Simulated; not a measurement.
# Si3GeO8: the cell at several levels of theory, part 2 of 3

The system is Si3GeO8 (tetragonal host), a generated structure that needn't be the ground state.

Plane waves. The steps go on from the part before.

## (3) Relaxing with r2SCAN

Start: the result of step 2.

input.yaml

```yaml
crystal:
  lattice:
    - [3.447114134, 0.0, 0.0]
    - [0.0, 5.5604937883, 0.0]
    - [0.0, 0.0, 6.9453407912]
  atoms:
    - { symbol: Si, position: [0.5, 0.2525878823, 0.5911694428] }
    - { symbol: Ge, position: [0.0, 0.0, -0.0735908723] }
    - { symbol: O, position: [0.5, 0.0, 0.4612098779] }
    - { symbol: O, position: [0.0, 0.2726720175, 0.0504691414] }
    - { symbol: O, position: [0.0, 0.2625723241, 0.674200026] }
    - { symbol: O, position: [0.5, 0.0, 0.8152217964] }
    - { symbol: Si, position: [0.5, 0.7474121177, 0.5911694428] }
    - { symbol: Si, position: [0.0, 0.5, -0.1083499403] }
    - { symbol: O, position: [0.5, 0.5, 0.4563355069] }
    - { symbol: O, position: [0.0, 0.7273279825, 0.0504691414] }
    - { symbol: O, position: [0.0, 0.7374276759, 0.674200026] }
    - { symbol: O, position: [0.5, 0.5, 0.8174964109] }
kpoints:
  mp_grid: { grid: [6, 4, 4] }
hamiltonian:
  xc: r2scan
scf:
  occupations: { method: fermi_dirac, width: 0.02 }
relax:
  f_tol: 0.005
  cell: {}
output:
  write_density: true
  write_potential: true
  elf: true
  volumetric_format: npy
```

What it wrote:

```text
Engine: dft, x86_64-unknown-linux-gnu
Pseudopotentials: kind: paw
Pseudopotential: Si, paw, valence charge 4, recommended cutoff 500 eV (meta_gga), Si.paw
Pseudopotential: Ge, paw, valence charge 14, recommended cutoff 500 eV (meta_gga), Ge.paw
Pseudopotential: O, paw, valence charge 6, recommended cutoff 500 eV (meta_gga), O.paw
Functional definition: r2SCAN
  parameter k0 = 0.174
  parameter k1 = 0.065
  parameter a1 = 4.9479
  exchange = r2scan_x(k0 = k0, k1 = k1, a1 = a1)
  correlation = r2scan_c
Crystal: 12 atoms, lattice volume = 133.126 Å³
Basis set: ecut = 500 eV, 3369 PW (Γ), exchange–correlation on 108×180×216 points (64 copies of the dense FFT grid, shifted against one another)
Bands: 49, of which v1, the nominal top of the filled ones, is band 37 counted from 1 (36 counted from 0)
Symmetry: 4 space group operations
Space group: Pmm2 (ITA 25), of the structure as read, at distance tolerance 5.1e-5 Å
k-points: 36 of 96 (time reversal used)
Non-local potential: Si, projectors of the file, l = 0: 2, l = 1: 2, l = 2: 2
Non-local potential: Ge, projectors of the file, l = 0: 2, l = 1: 2, l = 2: 3, l = 3: 1
Non-local potential: O, projectors of the file, l = 0: 2, l = 1: 2, l = 2: 1
PAW form: soft (Blöchl's): semilocal exchange-correlation on the pseudo side does not see the compensation charge
PAW frozen core: Si, regenerated for the run's functional (the file was generated under x = pbe(κ = 0.804, μ = 0.2195149727645171), c = pbe(β = 0.06672455060314922))
PAW frozen core: Ge, regenerated for the run's functional (the file was generated under x = pbe(κ = 0.804, μ = 0.2195149727645171), c = pbe(β = 0.06672455060314922))
PAW frozen core: O, regenerated for the run's functional (the file was generated under x = pbe(κ = 0.804, μ = 0.2195149727645171), c = pbe(β = 0.06672455060314922))
PAW one-centre angular grid: Si, 302 points (default); XC on 160 Gauss nodes
PAW one-centre angular grid: Ge, 590 points (default); XC on 160 Gauss nodes
PAW one-centre angular grid: O, 302 points (default); XC on 160 Gauss nodes
Initial density: superposition of atomic densities (neutral atoms: chi_scale 0, normalization atom), corrected by the library's trained network
Initial wavefunctions: pseudopotential atomic-orbital guess
Functional: x = r2scan, c = r2scan; τ floored in thin density (d = 2e-4 eV/Å³)
SCF iter   1: F=—  HF=-10775.908278 eV  |F-HF|=—  |Δ(HF+E_count)|=         —  Δρ=1.09e-2  dr2=2.02e-1  dr2_τ=8.29e-1  ethr=1.77e-3  ⟨swp⟩=8.3  Hψ=8744  notcnv=0  defer=49
preconditioner: auto → Resta (q_TF=auto, 2.474 Å⁻¹)  ε∞=2.9  [insulator: Δε(μ)=4.638 eV  Ē_g=19.892 eV  σ=0.020 eV  W_gap=1.00  n_scr=38 (ndim 8)  ℏωp=27.7 eV  f_vac=0.176  D(μ)=0.00/eV (n_scr^D=0)  ε∞_Penn≈2.9]
SCF iter   2: F=—  HF=-10776.306201 eV  |F-HF|=—  |Δ(HF+E_count)|=   3.98e-1  Δρ=6.49e-3  dr2=4.63e-2  dr2_τ=3.86e-3  ethr=2.73e-4  ⟨swp⟩=3.0  Hψ=3608  notcnv=0  defer=195
SCF iter   3: F=—  HF=-10776.302079 eV  |F-HF|=—  |Δ(HF+E_count)|=   4.12e-3  Δρ=2.44e-3  dr2=6.98e-3  dr2_τ=1.11e-3  ethr=6.25e-5  ⟨swp⟩=2.6  Hψ=2696  notcnv=0  defer=195
SCF iter   4: F=—  HF=-10776.301173 eV  |F-HF|=—  |Δ(HF+E_count)|=   9.05e-4  Δρ=7.09e-4  dr2=4.93e-4  dr2_τ=1.19e-4  ethr=9.43e-6  ⟨swp⟩=2.5  Hψ=2720  notcnv=0  defer=195
SCF iter   5: F=—  HF=-10776.301185 eV  |F-HF|=—  |Δ(HF+E_count)|=   1.18e-5  Δρ=2.41e-4  dr2=5.33e-5  dr2_τ=5.86e-6  ethr=6.66e-7  ⟨swp⟩=2.1  Hψ=2612  notcnv=0  defer=195
SCF iter   6: F=—  HF=-10776.301293 eV  |F-HF|=—  |Δ(HF+E_count)|=   1.08e-4  Δρ=1.20e-4  dr2=1.64e-5  dr2_τ=2.27e-6  ethr=7.21e-8  ⟨swp⟩=2.0  Hψ=2771  notcnv=0  defer=195
SCF iter   7: F=—  HF=-10776.301294 eV  |F-HF|=—  |Δ(HF+E_count)|=   1.08e-6  Δρ=2.62e-5  dr2=9.01e-7  dr2_τ=7.69e-8  ethr=2.22e-8  ⟨swp⟩=2.0  Hψ=2449  notcnv=0  defer=195
SCF iter   8: F=—  HF=-10776.301294 eV  |F-HF|=—  |Δ(HF+E_count)|=   6.34e-7  Δρ=1.25e-5  dr2=1.82e-7  dr2_τ=1.77e-8  ethr=1.22e-9  ⟨swp⟩=2.0  Hψ=2901  notcnv=0  defer=195
SCF iter   9: F=-10776.301295 eV  HF=-10776.301295 eV  |F-HF|=8.49e-9  |Δ(HF+E_count)|=   7.14e-8  Δρ=4.30e-6  dr2=1.84e-8  dr2_τ=2.11e-9  ethr=1.35e-10  ⟨swp⟩=10.0  Hψ=14386  notcnv=0
SCF 1 converged in 9 iterations: F = -10776.301295 eV  dr2 = 1.84e-8
relax step   1: F+E_penalty+E_count = -10776.30129455 eV  Δ(F+E_penalty+E_count) = +0.000e0 eV  max|allowed force component| = 6.664e-1 eV/Å  Δτ_max = 0.0000 Å  P = -7.113 GPa  Ω = 133.126 Å³  (9 SCF iters, dr2 threshold 1.00e-7 eV, accepted)
[... from here on, the SCF cycles and remarks between the steps are left out ...]
relax step   2: F+E_penalty+E_count = -10776.40392706 eV  Δ(F+E_penalty+E_count) = -1.026e-1 eV  max|allowed force component| = 3.618e-1 eV/Å  Δτ_max = 0.0531 Å  P = -3.880 GPa  Ω = 127.679 Å³  energy of the carried Pulay correction = +2.970e-3 eV  (7 SCF iters, dr2 threshold 1.20e-6 eV, accepted)
relax step   3: F+E_penalty+E_count = -10776.46919419 eV  Δ(F+E_penalty+E_count) = -6.527e-2 eV  max|allowed force component| = 1.585e-1 eV/Å  Δτ_max = 0.0899 Å  P = +1.376 GPa  Ω = 119.600 Å³  energy of the carried Pulay correction = +7.612e-3 eV  (7 SCF iters, dr2 threshold 1.20e-6 eV, accepted)
relax step   4: F+E_penalty+E_count = -10776.48302171 eV  Δ(F+E_penalty+E_count) = -1.383e-2 eV  max|allowed force component| = 1.177e-1 eV/Å  Δτ_max = 0.0451 Å  P = +0.735 GPa  Ω = 117.680 Å³  energy of the carried Pulay correction = +8.760e-3 eV  (6 SCF iters, dr2 threshold 1.20e-6 eV, accepted)
relax step   5: F+E_penalty+E_count = -10776.48925123 eV  Δ(F+E_penalty+E_count) = -6.230e-3 eV  max|allowed force component| = 1.290e-1 eV/Å  Δτ_max = 0.0283 Å  P = -0.096 GPa  Ω = 116.666 Å³  energy of the carried Pulay correction = +9.373e-3 eV  (6 SCF iters, dr2 threshold 1.20e-6 eV, accepted)
relax step   6: F+E_penalty+E_count = -10776.49503237 eV  Δ(F+E_penalty+E_count) = -5.781e-3 eV  max|allowed force component| = 1.679e-1 eV/Å  Δτ_max = 0.0209 Å  P = +0.001 GPa  Ω = 116.597 Å³  energy of the carried Pulay correction = +9.415e-3 eV  (6 SCF iters, dr2 threshold 1.04e-6 eV, accepted)
relax step   7: F+E_penalty+E_count = -10776.49758484 eV  Δ(F+E_penalty+E_count) = -2.552e-3 eV  max|allowed force component| = 7.258e-2 eV/Å  Δτ_max = 0.0097 Å  P = -0.287 GPa  Ω = 117.089 Å³  energy of the carried Pulay correction = +9.117e-3 eV  (5 SCF iters, dr2 threshold 1.20e-6 eV, accepted)
relax step   8: F+E_penalty+E_count = -10776.49867226 eV  Δ(F+E_penalty+E_count) = -1.087e-3 eV  max|allowed force component| = 9.580e-2 eV/Å  Δτ_max = 0.0101 Å  P = +0.221 GPa  Ω = 116.497 Å³  energy of the carried Pulay correction = +9.476e-3 eV  (6 SCF iters, dr2 threshold 6.16e-7 eV, accepted)
relax step   9: F+E_penalty+E_count = -10776.49909085 eV  Δ(F+E_penalty+E_count) = -4.186e-4 eV  max|allowed force component| = 4.497e-2 eV/Å  Δτ_max = 0.0036 Å  P = +0.057 GPa  Ω = 116.790 Å³  energy of the carried Pulay correction = +9.298e-3 eV  (5 SCF iters, dr2 threshold 5.74e-7 eV, accepted)
relax step  10: F+E_penalty+E_count = -10776.49889352 eV  Δ(F+E_penalty+E_count) = +1.973e-4 eV  max|allowed force component| = 7.456e-2 eV/Å  Δτ_max = 0.0063 Å  P = +0.014 GPa  Ω = 116.826 Å³  energy of the carried Pulay correction = +9.276e-3 eV  (6 SCF iters, dr2 threshold 1.26e-7 eV, rejected (line search))
relax step  11: F+E_penalty+E_count = -10776.49920491 eV  Δ(F+E_penalty+E_count) = -1.141e-4 eV  max|allowed force component| = 2.789e-2 eV/Å  Δτ_max = 0.0032 Å  P = +0.025 GPa  Ω = 116.824 Å³  energy of the carried Pulay correction = +9.277e-3 eV  (9 SCF iters, accepted)
relax step  12: F+E_penalty+E_count = -10776.49922780 eV  Δ(F+E_penalty+E_count) = -2.288e-5 eV  max|allowed force component| = 6.062e-3 eV/Å  Δτ_max = 0.0043 Å  P = +0.009 GPa  Ω = 116.892 Å³  energy of the carried Pulay correction = +9.236e-3 eV  (5 SCF iters, dr2 threshold 4.86e-8 eV, accepted)
relax step  13: F+E_penalty+E_count = -10776.49922789 eV  Δ(F+E_penalty+E_count) = -9.266e-8 eV  max|allowed force component| = 6.464e-3 eV/Å  Δτ_max = 0.0001 Å  P = +0.002 GPa  Ω = 116.891 Å³  energy of the carried Pulay correction = +9.236e-3 eV  (4 SCF iters, dr2 threshold 2.30e-9 eV, rejected (line search))
relax step  14: F+E_penalty+E_count = -10776.49922863 eV  Δ(F+E_penalty+E_count) = -8.324e-7 eV  max|allowed force component| = 3.402e-3 eV/Å  Δτ_max = 0.0001 Å  P = +0.003 GPa  Ω = 116.893 Å³  energy of the carried Pulay correction = +9.236e-3 eV  (6 SCF iters, accepted)
relax step  15: F+E_penalty+E_count = -10776.48723986 eV  Δ(F+E_penalty+E_count) = +1.199e-2 eV  max|allowed force component| = 3.786e-3 eV/Å  Δτ_max = 0.0000 Å  P = +0.062 GPa  Ω = 116.893 Å³  stress off target by 8.27e-2 GPa  SCF on the basis re-selected at this cell (its energy is not comparable with the rows above)  (6 SCF iters)
relax step  16: F+E_penalty+E_count = -10776.48717412 eV  Δ(F+E_penalty+E_count) = +6.573e-5 eV  max|allowed force component| = 2.683e-3 eV/Å  Δτ_max = 0.0018 Å  P = -0.025 GPa  Ω = 117.016 Å³  energy of the carried Pulay correction = -7.815e-5 eV  (5 SCF iters, dr2 threshold 1.71e-8 eV, accepted)
relax step  17: F+E_penalty+E_count = -10776.48718369 eV  Δ(F+E_penalty+E_count) = -9.567e-6 eV  max|allowed force component| = 1.832e-3 eV/Å  Δτ_max = 0.0001 Å  P = -0.002 GPa  Ω = 117.004 Å³  energy of the carried Pulay correction = -7.068e-5 eV  (4 SCF iters, dr2 threshold 7.57e-9 eV, accepted)
relax step  18: F+E_penalty+E_count = -10776.48722888 eV  Δ(F+E_penalty+E_count) = -4.519e-5 eV  max|allowed force component| = 1.817e-3 eV/Å  Δτ_max = 0.0000 Å  P = -0.002 GPa  Ω = 117.004 Å³  stress off target by 6.24e-3 GPa  SCF on the basis re-selected at this cell (its energy is not comparable with the rows above)  (4 SCF iters)
basis re-selected at this cell: Δ(F+E_penalty+E_count) = -4.519e-5 eV, ΔP = -0.000 GPa vs the last step (what re-selecting the basis moved, of the pressure what is left beyond the Pulay correction that the steps carried, after the strain that the cell walked since its last selection, with what the two solves' SCF thresholds leave and, on support functions, any second-order correction that the steps lacked; it is no measure of the basis error at this ecutwfc). This SCF's stress stands 6.24e-3 GPa from its target on what of the cell is left free (relax.cell.stress_tol is 5.00e-2 GPa) and its largest allowed force component is 1.82e-3 eV/Å (relax.f_tol is 5.00e-3 eV/Å): within both
SCF converged after 4 iterations
Free energy (F): -10776.487229 eV
Harris-Foulkes:  -10776.487229 eV  (|F-HF|=3.64e-11)
Internal energy: -10776.487229 eV  (E = F + TS)
E sigma→0 (E₀):  -10776.487229 eV
Fermi energy:    8.822509 eV
--- Per-component energies (eV) ---
  E_band       = -252.462710
  E_kinetic    = 1686.744154
  E_local      = -6195.923043  (includes V_loc(G=0)·N_el)
  E_nonlocal   = 871.232248
  E_hartree    = 2521.379958
  E_xc         = -818.725109
  E_vxc        = -1076.578369  (∫ρ·V_xc dr)
  E_paw        = -4884.328718  (= ΣΔE_a)
  E_vpaw       = -646.758051  (= ΣTr[D̂ρ^β])
  E_aug_tail   = 0.008355  (compensation charges beyond the density's cutoff)
  E_vtau       = 66.051906  (kinetic-family band-sum trace: ∫τ·v_τ [+ j·A + Jᵃ·Aᵃ] dr)
  E_ewald      = -3955.304482
  E_core_change = -1.570592  (= ΣΔE_core)
  E_smearing   = -0.000000  (= −TS)
  E_closure    = 0.000000  (closes the sum)
  Σ components = -10776.487229   (vs F -10776.487229, Δ=0.00e0)
--- Forces (eV/Å), atoms counted from 1 ---
  atom   1  Si     0.00000000    -0.00070781     0.00074596
  atom   2  Ge     0.00000000     0.00000000    -0.00105687
  atom   3  O      0.00000000     0.00000000    -0.00019739
  atom   4  O      0.00000000     0.00181678    -0.00006865
  atom   5  O      0.00000000     0.00014503     0.00010224
  atom   6  O      0.00000000     0.00000000    -0.00063915
  atom   7  Si     0.00000000     0.00070781     0.00074596
  atom   8  Si     0.00000000     0.00000000     0.00002782
  atom   9  O      0.00000000     0.00000000    -0.00059378
  atom  10  O     -0.00000000    -0.00181678    -0.00006865
  atom  11  O      0.00000000    -0.00014503     0.00010224
  atom  12  O      0.00000000     0.00000000     0.00088846
  max |Σ_I F_I| component: 1.18e-5 eV/Å
--- Stress (GPa, compression-positive) ---
       -0.006245       0.000000       0.000000
        0.000000       0.001127       0.000000
        0.000000       0.000000      -0.000889
  P = ⅓ Tr σ = -0.0020 GPa (-0.020 kbar)
--- Band table (eV; the first three rows and the last of 36) ---
  k-point 0: bands = ["-18.2505", "-18.0968", "-17.9503", "-17.9466", "-17.7321", "-15.7531", "-13.4120", "-13.2620", "-13.2531", "-12.1011", "-11.9770", "-11.7166", "-11.2598", "-1.5148", "-1.3321", "-1.1467", "0.5918", "0.6766", "0.8324", "0.8567", "1.0504", "1.8945", "1.9584", "2.0098", "2.9691", "3.4354", "4.0464", "4.2370", "4.3540", "5.0694", "5.1640", "5.1779", "5.5024", "5.6924", "5.9432", "6.0043", "6.2230", "11.1881", "12.5870", "13.4633", "13.5704", "14.3072", "16.7331", "17.9924", "18.0905", "18.3123", "18.8470", "19.8961", "20.1208"]
[... 3 lines left out ...]
--- Relaxed structure (16 steps of the walk, 14 accepted, 2 SCFs on fresh bases) ---
  F+E_penalty+E_count = -10776.48722888 eV   max|allowed force component| = 1.817e-3 eV/Å   (the final SCF, on the basis selected at the relaxed cell)
  cell:  # Å, volume = 117.0044 Å³
    - [3.3328061168441456, 0.0, 0.0]
    - [0.0, 5.5843276982200845, 0.0]
    - [0.0, 0.0, 6.286680641917196]
  atoms:
    - { symbol: Si, position: [0.5, 0.25255439837776134, 0.5692537146211103] }
    - { symbol: Ge, position: [5.255505445768576e-36, 1.7568787407972794e-20, -0.05016573890304786] }
    - { symbol: O, position: [0.5, 1.7568787407972794e-20, 0.4308639042238162] }
    - { symbol: O, position: [1.9114080636600298e-35, 0.2712147641248498, 0.08059628019764395] }
    - { symbol: O, position: [1.7635809882361714e-36, 0.26141458917845467, 0.6626114555152443] }
    - { symbol: O, position: [0.5, 1.7568787407972794e-20, 0.8254279697724289] }
    - { symbol: Si, position: [0.5, 0.7474456016222386, 0.5692537146211103] }
    - { symbol: Si, position: [5.255505445768576e-36, 0.5, -0.08755141937347886] }
    - { symbol: O, position: [0.5, 0.5, 0.4275169012716099] }
    - { symbol: O, position: [4.7049476296859504e-35, 0.72878523587515, 0.08059628019764395] }
    - { symbol: O, position: [1.7704011531922895e-36, 0.7385854108215454, 0.6626114555152443] }
    - { symbol: O, position: [0.5, 0.5, 0.8289854822406741] }
```

Run time: 39 s. Hardware: 1 × NVIDIA H100 80GB HBM3 with 2 threads of AMD EPYC 7R13 (Zen 3), shared host; peak host memory 1.3 GiB.

The steps:

```csv
step,energy change (meV/atom),largest force (eV/Å),pressure (GPa),volume (Å³/atom)
1,0.0,0.6664,-7.11,11.094
2,-8.6,0.3618,-3.88,10.640
3,-14.0,0.1585,1.38,9.967
4,-15.1,0.1177,0.73,9.807
5,-15.7,0.1290,-0.10,9.722
6,-16.1,0.1679,0.00,9.716
7,-16.4,0.0726,-0.29,9.757
8,-16.4,0.0958,0.22,9.708
9,-16.5,0.0450,0.06,9.733
10*,-16.5,0.0746,0.01,9.736
11,-16.5,0.0279,0.03,9.735
12,-16.5,0.0061,0.01,9.741
13*,-16.5,0.0065,0.00,9.741
14,-16.5,0.0034,0.00,9.741
15,-15.5,0.0038,0.06,9.741
16,-15.5,0.0027,-0.02,9.751
17,-15.5,0.0018,0.00,9.750
18,-15.5,0.0018,0.00,9.750
```

A star marks a trial step that the optimiser took back.

Step 15 solves the same cell on a plane-wave basis chosen anew, so the energy can jump there without a move.

The table lists every geometry solved, with passes on a fresh basis, whose energies don't compare exactly with the rows above.

|  | before | after | change |
| --- | --- | --- | --- |
| a (Å) | 3.447 | 3.333 | -3.32 % |
| b (Å) | 5.560 | 5.584 | +0.43 % |
| c (Å) | 6.945 | 6.287 | -9.48 % |
| volume (Å³/atom) | 11.094 | 9.750 | -12.11 % |
| shortest distance (Å) | 1.664 | 1.644 | -1.20 % |
| space group | Pmm2 | Pmm2 | same |

Density in a lattice plane of the grid's cell (edges 5.58 and 6.29 Å, at 0.000 of the third edge), which holds Ge and O and Si.

Ten even steps from ' ' (0.00 e/Å³) to '@' (51.51 e/Å³):
```
@@++..                                  ..++
--::                                      ::
                                            
                                            
                                            
          ....                  ....        
          ......              ......        
                                            
                                            
                                            
                                            
                                            
                                            
                                            
                                            
                                            
                                            
          ......              ......        
            ....              ....          
--..                                      ..
```
Columns run along the first of these edges and rows up along the second, over one cell in 22 and 20 even steps from the bottom left corner. Atoms in the plane (fractional): Ge at (0.00, 0.95), O at (0.27, 0.08), O at (0.26, 0.66), Si at (0.50, 0.91), O at (0.73, 0.08), O at (0.74, 0.66).

ELF in the same plane.

Ten even steps from '0' (0.01) to '9' (0.86):
```
0013567885212588765310
0012223431151134322210
1121112232101232211121
1113567775212577765311
0148999997313799999841
0169976898303898679961
0169953798303897359961
0158988996202699889851
0025788873000378887520
0001355420000024553100
0000011000000000110000
0000000000000000000000
0000000000000000000000
0000011100000001110000
0001467641000146764100
0025899984101489998520
0147999997202799999741
1258864798303897468852
1247864799515997468742
0025888999404999888520
```
Columns run along the first of these edges and rows up along the second, over one cell in 22 and 20 even steps from the bottom left corner. Atoms in the plane (fractional): Ge at (0.00, 0.95), O at (0.27, 0.08), O at (0.26, 0.66), Si at (0.50, 0.91), O at (0.73, 0.08), O at (0.74, 0.66).

Both are smooth fields of the valence electrons: close to the nuclei they are not physical.

The highest ELF values outside the cores: 0.88 beside O, off the lines to its neighbours, 0.7 Å from O; 0.87 on the O–Si line, 0.7 Å from O; 0.86 in the shell around O, 0.6 Å from O.

[end of part 2 of 3]
